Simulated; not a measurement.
# ZrNbP: the cost of one run

Program: an electronic-structure code. Level of theory: DFT PBE, scalar-relativistic, plane waves, PAW. These are calculated values, not measurements.

## 1. The system as given

It takes space group P6_3/mmc (No. 194, hexagonal). The conventional cell has a = 3.658 Å, b = 3.658 Å, c = 9.070 Å, α = 90.00°, β = 90.00°, γ = 120.00°. Zr (site symmetry -6m2) is surrounded by 3 P at 2.11 Å. Nb (site symmetry -3m) has 6 Zr at 3.10 Å and 6 P at 3.10 Å in its first shell of neighbours. Around P (site symmetry -6m2) lie 3 Zr at 2.11 Å and 6 Nb at 3.10 Å.

Coordinates:

```xyz
6
Lattice="3.6583 0.0000 0.0000 -1.8292 3.1682 0.0000 0.0000 0.0000 9.0698" Properties=species:S:1:pos:R:3 pbc="T T T"
Zr    0.0000    2.1121    6.8023
Zr    1.8292    1.0561    2.2674
Nb    0.0000    0.0000    0.0000
Nb    0.0000    0.0000    4.5349
P     0.0000    2.1121    2.2674
P     1.8292    1.0561    6.8023
```

(A quick probe on a coarse mesh, which set the mesh and smearing, is not shown.)

## 3. Coarse relaxation

Input file input.yaml:

```yaml
crystal:
  lattice:
    - [3.6583253175, 0.0, 0.0]
    - [-1.8291626588, 3.1682026603, 0.0]
    - [0.0, 0.0, 9.0697882744]
  atoms:
    - { symbol: Zr, position: [0.3333333333, 0.6666666667, 0.75] }
    - { symbol: Zr, position: [0.6666666667, 0.3333333333, 0.25] }
    - { symbol: Nb, position: [0.0, 0.0, 0.0] }
    - { symbol: Nb, position: [0.0, 0.0, 0.5] }
    - { symbol: P, position: [0.3333333333, 0.6666666667, 0.25] }
    - { symbol: P, position: [0.6666666667, 0.3333333333, 0.75] }
basis:
  ecutwfc: 420
kpoints:
  mp_grid: { grid: [6, 6, 2] }
hamiltonian:
  xc: pbe
scf:
  occupations: { method: gaussian, width: 0.1 }
  lower_state_search: "off"
output:
  forces: true
  stress: true
  eigenvalues: true
relax:
  adjacent_minimum: "off"
  f_tol: 0.04
  max_steps: 70
  cell: { stress_tol: 0.4 }
```

On the command line:

```sh
dft run input.yaml --threads 1 --pin off --max-ram 2560MiB --backend cpu --events-out ev --progress --plain --runs-dir out
```

**Question.** How long does this run take on 1 thread of Arm Neoverse V1, shared host, and how much memory does it need?

About 53 s, with a peak of 0.39 GiB.
